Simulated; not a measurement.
**CH6OSn: molecular dynamics**

Purpose: to follow the molecule's vibrations and see whether its bonds hold. The start is relaxed first. Runs: 100 steps of 0.5 fs at constant energy (fourth-order Milne integrator), with velocities drawn for 200 K; 100 steps of 1 fs under a Langevin thermostat at 700 K; 100 steps of 0.5 fs under a Nosé-Hoover thermostat at 2000 K. SMILES of the start: [CH3][SnH2][OH].

Method: RKS PBE0-D4/def2-SVP.

### Step 1. The structure to begin with

Bond lengths: Sn1–O2 1.960 Å, O2–H3 1.010 Å, Sn1–C4 2.150 Å, C4–H5 1.110 Å, C4–H6 1.110 Å, C4–H7 1.110 Å, Sn1–H8 1.739 Å, Sn1–H9 1.739 Å. Angles: Sn1–O2–H3 109.5°, O2–Sn1–C4 109.5°, O2–Sn1–H8 109.5°, O2–Sn1–H9 109.5°, C4–Sn1–H8 109.5°, C4–Sn1–H9 109.5°, H8–Sn1–H9 109.5°, Sn1–C4–H5 109.5°, Sn1–C4–H6 109.5°, Sn1–C4–H7 109.5°, H5–C4–H6 109.4°, H5–C4–H7 109.4°, H6–C4–H7 109.4°.

Structure file:

```xyz
9

Sn    0.0000    0.0000    0.0000
O     0.0000    0.0000    1.9600
H    -0.9095   -0.2814    2.2971
C     2.0274    0.0000   -0.7160
H     2.3751   -1.0463   -0.8441
H     2.0760    0.5276   -1.6913
H     2.6794    0.5187    0.0175
H    -0.8195    1.4198   -0.5794
H    -0.8195   -1.4198   -0.5794
```

### Step 2. Relaxing the start

input.yaml

```yaml
crystal:
  periodic: [false, false, false]
  atoms:
    - { symbol: Sn, position_ang: [0.0, 0.0, 0.0] }
    - { symbol: O, position_ang: [0.0, 0.0, 1.96] }
    - { symbol: H, position_ang: [-0.9095, -0.2814, 2.2971] }
    - { symbol: C, position_ang: [2.0274, 0.0, -0.716] }
    - { symbol: H, position_ang: [2.3751, -1.0463, -0.8441] }
    - { symbol: H, position_ang: [2.076, 0.5276, -1.6913] }
    - { symbol: H, position_ang: [2.6794, 0.5187, 0.0175] }
    - { symbol: H, position_ang: [-0.8195, 1.4198, -0.5794] }
    - { symbol: H, position_ang: [-0.8195, -1.4198, -0.5794] }
basis:
  gaussian: { orbitals: def2-SVP }
hamiltonian:
  xc: pbe0
  dispersion: d4
relax:
  f_tol: 0.02
  max_steps: 40
```

On the command line:

```sh
$ dft run input.yaml --threads 1 --pin off --max-ram 2048MiB --backend cpu --events-out ev --progress --plain --runs-dir out
```

The program printed (excerpt; [...] marks lines left out):

```text
Warning: RAYON_NUM_THREADS=1 ignored (pool sized by the plan → 1); use --threads N
[...]
Functional definition: PBE0
[...]
998 factors; integrals over basis functions are off by at most 4.1e-4 eV
[...]
mean field -9006.96107106 eV, -330.9997142240 hartree, gradient 3.4e-5 eV, S^2 0.000000; 0 other end points of the search recorded, 0 dependent functions left out
[...]
reference -9006.96110114 eV, -330.9997153295 hartree; 21, 21 occupied and 63, 63 virtual orbitals, 998 factors
relax step   1: F+E_penalty+E_count = -9007.07974023 eV  Δ(F+E_penalty+E_count) = +0.000e0 eV  max|allowed force component| = 1.910e0 eV/Å  Δτ_max = 0.0000 Å  (24 SCF iters, accepted)
[...]
relax step   5: F+E_penalty+E_count = -9007.18723682 eV  Δ(F+E_penalty+E_count) = -8.431e-4 eV  max|allowed force component| = 3.181e-2 eV/Å  Δτ_max = 0.0398 Å  (29 SCF iters, accepted)
[...]
relax step   9: F+E_penalty+E_count = -9007.18764904 eV  Δ(F+E_penalty+E_count) = -9.625e-5 eV  max|allowed force component| = 1.370e-3 eV/Å  Δτ_max = 0.0134 Å  (22 SCF iters, accepted)
[...]
relax step  13: F+E_penalty+E_count = -9007.18614459 eV  Δ(F+E_penalty+E_count) = +1.643e-3 eV  max|allowed force component| = 1.605e-1 eV/Å  Δτ_max = 0.0477 Å  (29 SCF iters, rejected (line search))
[...]
relax step  15: F+E_penalty+E_count = -9007.18787499 eV  Δ(F+E_penalty+E_count) = +1.042e-6 eV  max|allowed force component| = 6.681e-2 eV/Å  Δτ_max = 0.0490 Å  (27 SCF iters, rejected (line search))
[...]
relax step  16: F+E_penalty+E_count = -9007.18798128 eV  Δ(F+E_penalty+E_count) = -1.052e-4 eV  max|allowed force component| = 1.153e-2 eV/Å  Δτ_max = 0.0239 Å  (30 SCF iters, accepted)
998 factors; integrals over basis functions are off by at most 3.9e-4 eV
[...]
mean field -9007.06849484 eV, -331.0036619750 hartree, gradient 4.2e-6 eV, S^2 0.000000; 1 other end points of the search recorded, 0 dependent functions left out
[...]
reference -9007.06852464 eV, -331.0036630702 hartree; 21, 21 occupied and 63, 63 virtual orbitals, 998 factors
Total energy: -9007.18801108 eV, -331.0080541159 hartree
Atom 0 at    -0.039077    -0.015138    -0.097158 Å, force    -0.001093    -0.000417     0.001975 eV/Å
Atom 1 at     0.083355    -0.148350     1.889643 Å, force    -0.002000    -0.000676     0.000657 eV/Å
Atom 2 at    -0.780595    -0.194353     2.313053 Å, force     0.002181    -0.000234    -0.001703 eV/Å
Atom 3 at     2.011634     0.000339    -0.692584 Å, force     0.009906     0.002058    -0.003699 eV/Å
Atom 4 at     2.415785    -1.021067    -0.665146 Å, force    -0.003554     0.011263     0.000775 eV/Å
Atom 5 at     2.119448     0.405825    -1.708608 Å, force    -0.000544    -0.006199     0.011533 eV/Å
Atom 6 at     2.575898     0.628806     0.010986 Å, force    -0.006435    -0.006785    -0.009181 eV/Å
Atom 7 at    -0.867077     1.440445    -0.497660 Å, force     0.001024     0.001019     0.000186 eV/Å
Atom 8 at    -0.909970    -1.377906    -0.688126 Å, force     0.000515    -0.000029    -0.000544 eV/Å
Dipole moment:    -0.125902     0.008667    -0.265931 e Å
```

Run time: 57 s. Hardware: 1 thread of Arm Neoverse V2, shared host; peak memory 0.17 GiB.

The steps of the relaxation:

| step | energy from step 1 (eV) | largest force component (eV/Å) |
| --- | --- | --- |
| 1 | 0.0000 | 1.9102 |
| 2 | -0.0825 | 0.6500 |
| 3 | -0.1045 | 0.1350 |
| 4 | -0.1067 | 0.0743 |
| 5 | -0.1075 | 0.0318 |
| 6 | -0.1077 | 0.0037 |
| 7 | -0.1077 | 0.0711 |
| 8 | -0.1078 | 0.0365 |
| 9 | -0.1079 | 0.0014 |
| 10x | -0.1075 | 0.1186 |
| 11 | -0.1080 | 0.0230 |
| 12x | -0.1071 | 0.1698 |
| 13x | -0.1064 | 0.1605 |
| 14 | -0.1081 | 0.0013 |
| 15x | -0.1081 | 0.0668 |
| 16 | -0.1082 | 0.0115 |

Step 1 is the start. 4 steps were tried and not accepted (marked x).

After: Bond lengths: Sn1–O2 1.995 Å, O2–H3 0.963 Å, Sn1–C4 2.135 Å, C4–H5 1.099 Å, C4–H6 1.099 Å, C4–H7 1.099 Å, Sn1–H8 1.722 Å, Sn1–H9 1.722 Å. Angles: Sn1–O2–H3 112.7°, O2–Sn1–C4 102.7°, O2–Sn1–H8 108.5°, O2–Sn1–H9 108.7°, C4–Sn1–H8 113.0°, C4–Sn1–H9 113.3°, H8–Sn1–H9 110.2°, Sn1–C4–H5 109.8°, Sn1–C4–H6 110.8°, Sn1–C4–H7 108.6°, H5–C4–H6 109.3°, H5–C4–H7 109.1°, H6–C4–H7 109.3°.

### Step 3. Run 1

100 steps of 0.5 fs at constant energy (fourth-order milne integrator), with velocities drawn for 200 K, from the relaxed start.

input.yaml

```yaml
crystal:
  periodic: [false, false, false]
  atoms:
    - { symbol: Sn, position_ang: [-0.039077, -0.015138, -0.097158] }
    - { symbol: O, position_ang: [0.083355, -0.14835, 1.889643] }
    - { symbol: H, position_ang: [-0.780595, -0.194353, 2.313053] }
    - { symbol: C, position_ang: [2.011634, 0.000339, -0.692584] }
    - { symbol: H, position_ang: [2.415785, -1.021067, -0.665146] }
    - { symbol: H, position_ang: [2.119448, 0.405825, -1.708608] }
    - { symbol: H, position_ang: [2.575898, 0.628806, 0.010986] }
    - { symbol: H, position_ang: [-0.867077, 1.440445, -0.49766] }
    - { symbol: H, position_ang: [-0.90997, -1.377906, -0.688126] }
basis:
  gaussian: { orbitals: def2-SVP }
hamiltonian:
  xc: pbe0
  dispersion: d4
md:
  timestep: 0.5
  n_steps: 100
  ensemble: nve_milne
  temperature: 200.0
  initial_velocities: maxwell_boltzmann
  seed: 528115
```

On the command line:

```sh
$ dft run input.yaml --threads 1 --pin off --max-ram 2048MiB --backend cpu --events-out ev --progress --plain --runs-dir out
```

The program printed (excerpt; [...] marks lines left out):

```text
Warning: RAYON_NUM_THREADS=1 ignored (pool sized by the plan → 1); use --threads N
[...]
Functional definition: PBE0
[...]
999 factors; integrals over basis functions are off by at most 3.7e-4 eV
[...]
mean field -9007.06848601 eV, -331.0036616507 hartree, gradient 4.0e-5 eV, S^2 0.000000; 0 other end points of the search recorded, 0 dependent functions left out
[...]
reference -9007.06851582 eV, -331.0036627461 hartree; 21, 21 occupied and 63, 63 virtual orbitals, 999 factors
md step     0: t =     0.00 fs  T =   200.0 K  F+E_penalty+E_count = -9007.18797245 eV  E_kin = 0.180964 eV  conserved = -9007.00700845 eV  (24 SCF iters)
[...]
md step    12: t =     6.00 fs  T =    95.2 K  F+E_penalty+E_count = -9007.09313294 eV  E_kin = 0.086138 eV  conserved = -9007.00699463 eV  (24 SCF iters)
[...]
md step    24: t =    12.00 fs  T =    75.3 K  F+E_penalty+E_count = -9007.07516570 eV  E_kin = 0.068138 eV  conserved = -9007.00702795 eV  (30 SCF iters)
[...]
md step    36: t =    18.00 fs  T =    98.4 K  F+E_penalty+E_count = -9007.09604672 eV  E_kin = 0.089023 eV  conserved = -9007.00702338 eV  (25 SCF iters)
[...]
md step    48: t =    24.00 fs  T =    94.9 K  F+E_penalty+E_count = -9007.09291222 eV  E_kin = 0.085874 eV  conserved = -9007.00703830 eV  (24 SCF iters)
md step    49: t =    24.50 fs  T =    94.3 K  F+E_penalty+E_count = -9007.09236896 eV  E_kin = 0.085356 eV  conserved = -9007.00701310 eV  (23 SCF iters)
```

### Step 4. More of the same log: dynamics from the start

Output, continued (excerpt; [...] marks lines left out):

```text
md step    50: t =    25.00 fs  T =    97.7 K  F+E_penalty+E_count = -9007.09540533 eV  E_kin = 0.088377 eV  conserved = -9007.00702873 eV  (23 SCF iters)
[...]
md step    62: t =    31.00 fs  T =    64.2 K  F+E_penalty+E_count = -9007.06506218 eV  E_kin = 0.058046 eV  conserved = -9007.00701569 eV  (23 SCF iters)
[...]
md step    74: t =    37.00 fs  T =   124.5 K  F+E_penalty+E_count = -9007.11966627 eV  E_kin = 0.112655 eV  conserved = -9007.00701143 eV  (25 SCF iters)
[...]
md step    86: t =    43.00 fs  T =   145.3 K  F+E_penalty+E_count = -9007.13847197 eV  E_kin = 0.131428 eV  conserved = -9007.00704439 eV  (29 SCF iters)
[...]
md step    98: t =    49.00 fs  T =    85.9 K  F+E_penalty+E_count = -9007.08473995 eV  E_kin = 0.077731 eV  conserved = -9007.00700911 eV  (23 SCF iters)
[...]
Total energy: -9007.06960766 eV, -331.0037028705 hartree
Atom 0 at    -0.044255    -0.016422    -0.102892 Å, force     0.024730     0.135040    -0.038909 eV/Å
Atom 1 at     0.142778    -0.162950     1.886271 Å, force    -1.189909     0.262820    -0.034999 eV/Å
Atom 2 at    -0.781975    -0.014141     2.176483 Å, force     0.802604    -0.179626     0.312555 eV/Å
Atom 3 at     1.983315     0.011700    -0.645578 Å, force     0.914992    -0.878824    -0.090663 eV/Å
Atom 4 at     2.424850    -1.019812    -0.539515 Å, force    -0.378760     0.737819    -0.333500 eV/Å
Atom 5 at     2.146245     0.410886    -1.668290 Å, force     0.083736    -0.139161     0.436876 eV/Å
Atom 6 at     2.490631     0.614692     0.125173 Å, force    -0.027356     0.200629    -0.248189 eV/Å
Atom 7 at    -0.760842     1.493410    -0.526066 Å, force    -0.129352    -0.062142     0.079510 eV/Å
Atom 8 at    -0.961305    -1.355653    -0.634650 Å, force    -0.100685    -0.076554    -0.082680 eV/Å
Dipole moment:    -0.166919     0.046446    -0.304561 e Å
```

Wall time 5.6 min (1 thread of Arm Neoverse V2, shared host); peak memory 0.17 GiB.

### Step 5. The trajectory

One step in 8; energies are changes from step 0:

| time (fs) | T (K) | potential energy change (meV/atom) | total energy change (meV/atom) |
| --- | --- | --- | --- |
| 0.0 | 200 | 0.0 | 0.00 |
| 4.0 | 136 | 6.4 | 0.00 |
| 8.0 | 57 | 14.4 | 0.00 |
| 12.0 | 75 | 12.5 | 0.00 |
| 16.0 | 103 | 9.8 | 0.00 |
| 20.0 | 115 | 8.6 | 0.00 |
| 24.0 | 95 | 10.6 | 0.00 |
| 28.0 | 67 | 13.4 | 0.00 |
| 32.0 | 79 | 12.2 | 0.00 |
| 36.0 | 103 | 9.8 | 0.00 |
| 40.0 | 107 | 9.4 | 0.00 |
| 44.0 | 134 | 6.6 | 0.00 |
| 48.0 | 104 | 9.7 | 0.00 |
| 50.0 | 69 | 13.2 | 0.00 |

time (fs), T (K) and a bar:
```
      0.0        200 ##############################
      2.0        152 ####################
      4.5        132 ################
      6.5         80 #####
      8.5         57 
     11.0         77 ####
     13.0         66 ##
     15.0         83 #####
     17.5        104 ##########
     19.5        103 ##########
     21.5        140 #################
     24.0         95 ########
     26.0        102 #########
     28.5         59 
     30.5         58 
     32.5         86 ######
     35.0         91 #######
     37.0        125 ##############
     39.0        122 ##############
     41.5        121 #############
     43.5        142 ##################
     45.5        110 ###########
     48.0        104 ##########
     50.0         69 ##
```

### Step 6. Frames from the trajectory

Extended XYZ, with forces in eV/Å:

```xyz
9
time_fs=6.0 T=95 dE=0.0948
Sn   -0.045   -0.014   -0.095    0.742   -0.128   -0.589
O     0.102   -0.151    1.885   -1.286   -0.006    0.249
H    -0.838   -0.155    2.177    0.985   -0.032    0.165
C     2.026    0.004   -0.696    0.224   -0.649    0.255
H     2.415   -1.040   -0.613   -0.322    0.425   -0.280
H     2.174    0.380   -1.725    0.022   -0.035    0.290
H     2.622    0.566    0.041   -0.153    0.284   -0.199
H    -0.865    1.446   -0.485   -0.100   -0.064    0.000
H    -0.772   -1.454   -0.729   -0.114    0.205    0.109
9
time_fs=12.5 T=71 dE=0.1169
Sn   -0.048   -0.013   -0.095    1.147    0.067   -0.694
O     0.110   -0.154    1.880   -0.353    0.008    0.018
H    -0.806   -0.126    2.179    0.039   -0.042    0.479
C     2.042   -0.004   -0.690   -0.726    0.687    0.437
H     2.355   -1.027   -0.636    0.379   -0.967    0.096
H     2.235    0.359   -1.694   -0.098    0.232   -0.505
H     2.626    0.592    0.018    0.052    0.077    0.153
H    -0.899    1.429   -0.472   -0.123   -0.060   -0.012
H    -0.672   -1.472   -0.739   -0.317   -0.003    0.028
9
time_fs=19.0 T=96 dE=0.0941
Sn   -0.048   -0.012   -0.097    0.652   -0.080   -0.352
O     0.107   -0.157    1.877    0.734   -0.041   -0.243
H    -0.721   -0.114    2.336   -0.764    0.030    0.398
C     2.046   -0.006   -0.678    0.048   -0.406   -0.446
H     2.351   -1.097   -0.646   -0.057    1.096    0.137
H     2.240    0.373   -1.713   -0.314   -0.226    0.549
H     2.629    0.626    0.020   -0.091   -0.402   -0.048
H    -0.977    1.388   -0.464   -0.003   -0.042   -0.035
H    -0.688   -1.479   -0.733   -0.205    0.072    0.041
9
time_fs=25.0 T=98 dE=0.0926
Sn   -0.046   -0.011   -0.100    0.075   -0.348    0.118
O     0.104   -0.160    1.878    0.035    0.006    0.407
H    -0.649   -0.106    2.485    0.140    0.006   -0.588
C     2.042   -0.009   -0.671   -0.851    0.450    0.494
H     2.384   -1.025   -0.608    0.215   -0.912   -0.056
H     2.165    0.364   -1.678    0.138    0.245   -0.550
H     2.624    0.573    0.041    0.107    0.357    0.168
H    -1.051    1.337   -0.469    0.138    0.046   -0.052
H    -0.776   -1.463   -0.713    0.002    0.149    0.059
9
time_fs=31.0 T=64 dE=0.1229
Sn   -0.044   -0.011   -0.103   -0.299   -0.294    0.556
O     0.107   -0.163    1.882   -0.075    0.054    0.474
H    -0.623   -0.089    2.523    0.285   -0.007   -0.830
C     2.023   -0.008   -0.656    0.387   -0.234   -0.044
H     2.426   -1.051   -0.595   -0.402    0.538   -0.207
H     2.118    0.384   -1.695    0.179   -0.161    0.514
H     2.619    0.585    0.070   -0.320    0.032   -0.376
H    -1.080    1.305   -0.491    0.203    0.187   -0.037
H    -0.868   -1.406   -0.678    0.041   -0.115   -0.050
9
time_fs=37.5 T=132 dE=0.0614
Sn   -0.042   -0.012   -0.104   -0.599   -0.271    0.468
O     0.120   -0.166    1.887    0.496    0.035   -0.356
H    -0.667   -0.057    2.416   -0.449    0.055    0.057
C     2.005   -0.008   -0.640   -0.023   -0.116   -0.538
H     2.394   -1.039   -0.635    0.014    0.177    0.199
H     2.131    0.394   -1.650   -0.017    0.036   -0.212
H     2.550    0.647    0.038    0.210   -0.006    0.361
H    -1.034    1.335   -0.526    0.212    0.134    0.044
H    -0.948   -1.377   -0.653    0.155   -0.044   -0.023
9
time_fs=44.0 T=134 dE=0.0598
Sn   -0.043   -0.014   -0.104   -0.413   -0.120    0.144
O     0.135   -0.166    1.889    0.321    0.068   -0.558
H    -0.736   -0.026    2.246   -0.582    0.048    0.569
C     1.990   -0.002   -0.637    0.117    0.809   -0.196
H     2.379   -1.007   -0.610    0.377   -0.608    0.173
H     2.142    0.403   -1.641   -0.018    0.053   -0.236
H     2.509    0.664    0.072    0.014   -0.270    0.010
H    -0.906    1.417   -0.544    0.080   -0.007    0.107
H    -0.972   -1.368   -0.639    0.103    0.027   -0.014
9
time_fs=50.0 T=69 dE=0.1184
Sn   -0.044   -0.016   -0.103    0.025    0.135   -0.039
O     0.143   -0.163    1.886   -1.190    0.263   -0.035
H    -0.782   -0.014    2.176    0.803   -0.180    0.313
C     1.983    0.012   -0.646    0.915   -0.879   -0.091
H     2.425   -1.020   -0.539   -0.379    0.738   -0.334
H     2.146    0.411   -1.668    0.084   -0.139    0.437
H     2.491    0.615    0.125   -0.027    0.201   -0.248
H    -0.761    1.493   -0.526   -0.129   -0.062    0.080
H    -0.961   -1.356   -0.635   -0.101   -0.077   -0.083
```

Reading of run 1. The temperature starts at 200 K and averages 100 K in the second half, where it ranges from 53 to 145 K. About half is expected from a start at a minimum: kinetic energy passes into potential energy until both shares match. The total energy strays from its start by at most 0.01 meV/atom, under 0.1 % of the mean kinetic energy, which is good for a step of 0.5 fs. The bonds all hold.

### Step 7. Run 2

100 steps of 1 fs under a Langevin thermostat at 700 K, from the relaxed start.

input.yaml: that of step 3 with these lines changed.

```diff
@@ -18,7 +18,8 @@
 md:
-  timestep: 0.5
+  timestep: 1.0
   n_steps: 100
-  ensemble: nve_milne
-  temperature: 200.0
+  ensemble: nvt_langevin
+  temperature: 700.0
   initial_velocities: maxwell_boltzmann
-  seed: 528115
+  seed: 496877
+  friction: 0.05
```

On the command line:

```sh
$ dft run input.yaml --threads 1 --pin off --max-ram 2048MiB --backend cpu --events-out ev --progress --plain --runs-dir out
```

The program printed (excerpt; [...] marks lines left out):

```text
Warning: RAYON_NUM_THREADS=1 ignored (pool sized by the plan → 1); use --threads N
[...]
Functional definition: PBE0
[...]
999 factors; integrals over basis functions are off by at most 3.7e-4 eV
[...]
mean field -9007.06848601 eV, -331.0036616507 hartree, gradient 4.0e-5 eV, S^2 0.000000; 0 other end points of the search recorded, 0 dependent functions left out
[...]
reference -9007.06851582 eV, -331.0036627461 hartree; 21, 21 occupied and 63, 63 virtual orbitals, 999 factors
md step     0: t =     0.00 fs  T =   622.2 K  F+E_penalty+E_count = -9007.18797245 eV  E_kin = 0.723856 eV  (24 SCF iters)
[...]
md step    12: t =    12.00 fs  T =   404.8 K  F+E_penalty+E_count = -9006.98726604 eV  E_kin = 0.470973 eV  (30 SCF iters, 3 dispersion substeps)
[...]
md step    24: t =    24.00 fs  T =   465.3 K  F+E_penalty+E_count = -9006.81087035 eV  E_kin = 0.541253 eV  (30 SCF iters, 3 dispersion substeps)
[...]
md step    36: t =    36.00 fs  T =   341.5 K  F+E_penalty+E_count = -9006.84436579 eV  E_kin = 0.397303 eV  (30 SCF iters, 3 dispersion substeps)
[...]
md step    48: t =    48.00 fs  T =   431.8 K  F+E_penalty+E_count = -9006.72565005 eV  E_kin = 0.502274 eV  (30 SCF iters, 3 dispersion substeps)
md step    49: t =    49.00 fs  T =   642.3 K  F+E_penalty+E_count = -9006.77886193 eV  E_kin = 0.747208 eV  (30 SCF iters, 3 dispersion substeps)
```

### Step 8. The log goes on: dynamics from the start

Output, continued (excerpt; [...] marks lines left out):

```text
md step    50: t =    50.00 fs  T =   508.3 K  F+E_penalty+E_count = -9006.79455087 eV  E_kin = 0.591357 eV  (30 SCF iters, 3 dispersion substeps)
[...]
md step    62: t =    62.00 fs  T =   330.0 K  F+E_penalty+E_count = -9006.54062555 eV  E_kin = 0.383871 eV  (29 SCF iters, 3 dispersion substeps)
[...]
md step    74: t =    74.00 fs  T =   455.0 K  F+E_penalty+E_count = -9006.57095133 eV  E_kin = 0.529365 eV  (29 SCF iters, 3 dispersion substeps)
[...]
md step    86: t =    86.00 fs  T =   672.9 K  F+E_penalty+E_count = -9006.42234764 eV  E_kin = 0.782852 eV  (30 SCF iters, 3 dispersion substeps)
[...]
md step    98: t =    98.00 fs  T =   650.2 K  F+E_penalty+E_count = -9006.51242873 eV  E_kin = 0.756454 eV  (29 SCF iters, 3 dispersion substeps)
[...]
Total energy: -9006.54291025 eV, -330.9843470977 hartree
Atom 0 at     0.023498    -0.105982    -0.126754 Å, force    -0.201289    -2.525373     0.388343 eV/Å
Atom 1 at     0.292862     0.054738     1.791228 Å, force    -0.567176     0.411449     2.154489 eV/Å
Atom 2 at    -0.450151     0.341177     2.373467 Å, force     0.859423    -0.368833    -0.903125 eV/Å
Atom 3 at     2.049854    -0.336414    -0.715473 Å, force     0.987256     1.949593    -0.779292 eV/Å
Atom 4 at     2.396291    -1.063921    -1.456068 Å, force    -0.159372    -0.710983     0.435412 eV/Å
Atom 5 at     2.085243     0.580830    -1.360321 Å, force     0.216870    -0.120623     0.264515 eV/Å
Atom 6 at     2.823984    -0.092587     0.077899 Å, force    -0.998283    -0.695649    -0.489420 eV/Å
Atom 7 at    -0.523248     1.405023    -0.462834 Å, force    -0.620134     0.896958    -0.750229 eV/Å
Atom 8 at    -0.989158    -1.624981    -0.243448 Å, force     0.482705     1.163461    -0.320694 eV/Å
Dipole moment:    -0.193121     0.159398    -0.333337 e Å
```

It took 5.6 min on 1 thread of Arm Neoverse V2, shared host; peak memory 0.17 GiB.

### Step 9. The trajectory

One step in 6; energies are changes from step 0:

| time (fs) | T (K) | potential energy change (meV/atom) |
| --- | --- | --- |
| 0.0 | 622 | 0.0 |
| 6.0 | 264 | 22.8 |
| 12.0 | 405 | 22.3 |
| 18.0 | 629 | 20.1 |
| 24.0 | 465 | 41.9 |
| 30.0 | 362 | 43.8 |
| 36.0 | 342 | 38.2 |
| 42.0 | 590 | 45.7 |
| 48.0 | 432 | 51.4 |
| 54.0 | 440 | 36.7 |
| 60.0 | 469 | 64.0 |
| 66.0 | 533 | 66.7 |
| 72.0 | 456 | 74.3 |
| 78.0 | 729 | 50.2 |
| 84.0 | 796 | 61.3 |
| 90.0 | 754 | 94.7 |
| 96.0 | 876 | 69.7 |
| 100.0 | 634 | 71.7 |

time (fs), T (K) and a bar:
```
      0.0        622 ##################
      4.0        221 
      9.0        362 ######
     13.0        396 ########
     17.0        577 ################
     22.0        634 ###################
     26.0        467 ###########
     30.0        362 ######
     35.0        313 ####
     39.0        555 ###############
     43.0        504 #############
     48.0        432 ##########
     52.0        441 ##########
     57.0        497 #############
     61.0        468 ###########
     65.0        441 ##########
     70.0        453 ###########
     74.0        455 ###########
     78.0        729 #######################
     83.0        788 ##########################
     87.0        643 ###################
     91.0        601 #################
     96.0        876 ##############################
    100.0        634 ###################
```

(Continued in part 2 of 2.)
